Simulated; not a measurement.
This script makes vertical energies of changing the electron count of C₂H₃AsO, SMILES O=C1C[AsH]1 with the DFT code, driven from Python.

`ip_c2h3aso.py`
```python
# -*- coding: utf-8 -*-
"""Vertical ionisation energy and electron affinity of C2H3AsO."""

import logging
import sys

import dft as az

logging.basicConfig(stream=sys.stdout, format="%(levelname)s %(message)s")
logger = logging.getLogger("c2h3aso")
logger.setLevel(logging.INFO)


def energy_of(molecule, charge=0, unpaired=0):
    calc = molecule.calculation().basis(gaussian="def2-SVPD").functional("R2SCAN0").accuracy("medium")
    if charge:
        calc = calc.charge(charge)
    if unpaired:
        calc = calc.spin("collinear", total=unpaired)
    return calc.run().report["free_energy_ev"]

GEOMETRY = """
O    -0.42000   -2.05390    0.72800
C    -0.36210   -0.85110    0.35800
C     0.32480    0.45600    0.37780
As   -0.92710    0.76930   -0.78340
H     1.36930    0.39680   -0.08330
H     0.24940    0.98560    1.36690
H    -0.17300    0.22920   -2.00960
"""


def main():
    mol = az.Crystal.molecule()
    for line in GEOMETRY.strip().splitlines():
        symbol, *xyz = line.split()
        mol = mol.atom(symbol, [float(v) for v in xyz])

    # delta-SCF style differences, no relaxation
    parent = energy_of(mol, 0, 0)
    cation = energy_of(mol, 1, 1)
    logger.info(f"E(N)   = {parent:.5f} eV")
    logger.info(f"E(N-1) = {cation:.5f} eV  (1 unpaired)")
    logger.info(f"vertical ionisation energy {cation - parent:.3f} eV")
    anion = energy_of(mol, -1, 1)
    logger.info(f"E(N+1) = {anion:.5f} eV  (1 unpaired)")
    logger.info(f"vertical electron affinity {parent - anion:.3f} eV" + ("" if anion < parent else " (unbound in this basis)"))
    logger.info(f"fundamental gap IP - EA = {cation + anion - 2 * parent:.3f} eV")


if __name__ == "__main__":
    main()
```

What does it cost to change the electron count at this fixed geometry?

At this unrelaxed geometry removing an electron costs 8.64 eV and adding one releases 0.27 eV.

The output:

```console
$ python ip_c2h3aso.py
INFO E(N)   = -64994.26655 eV
INFO E(N-1) = -64985.62698 eV  (1 unpaired)
INFO vertical ionisation energy 8.640 eV
INFO E(N+1) = -64994.53305 eV  (1 unpaired)
INFO vertical electron affinity 0.267 eV
INFO fundamental gap IP - EA = 8.373 eV
```

Caveats:
- The settings weren't tested for convergence.
- The geometry is a force-field or estimated start, not a minimum of this method, and the basis set is short of its limit. All parts are taken at fixed geometry, without zero-point energy. At an unrelaxed start these energies can be a whole eV from those at the minimum, and a small affinity can change sign.
- The whole script took 62 s on 1 thread of Arm Neoverse V1, with other jobs on the host, peak memory 0.46 GiB.
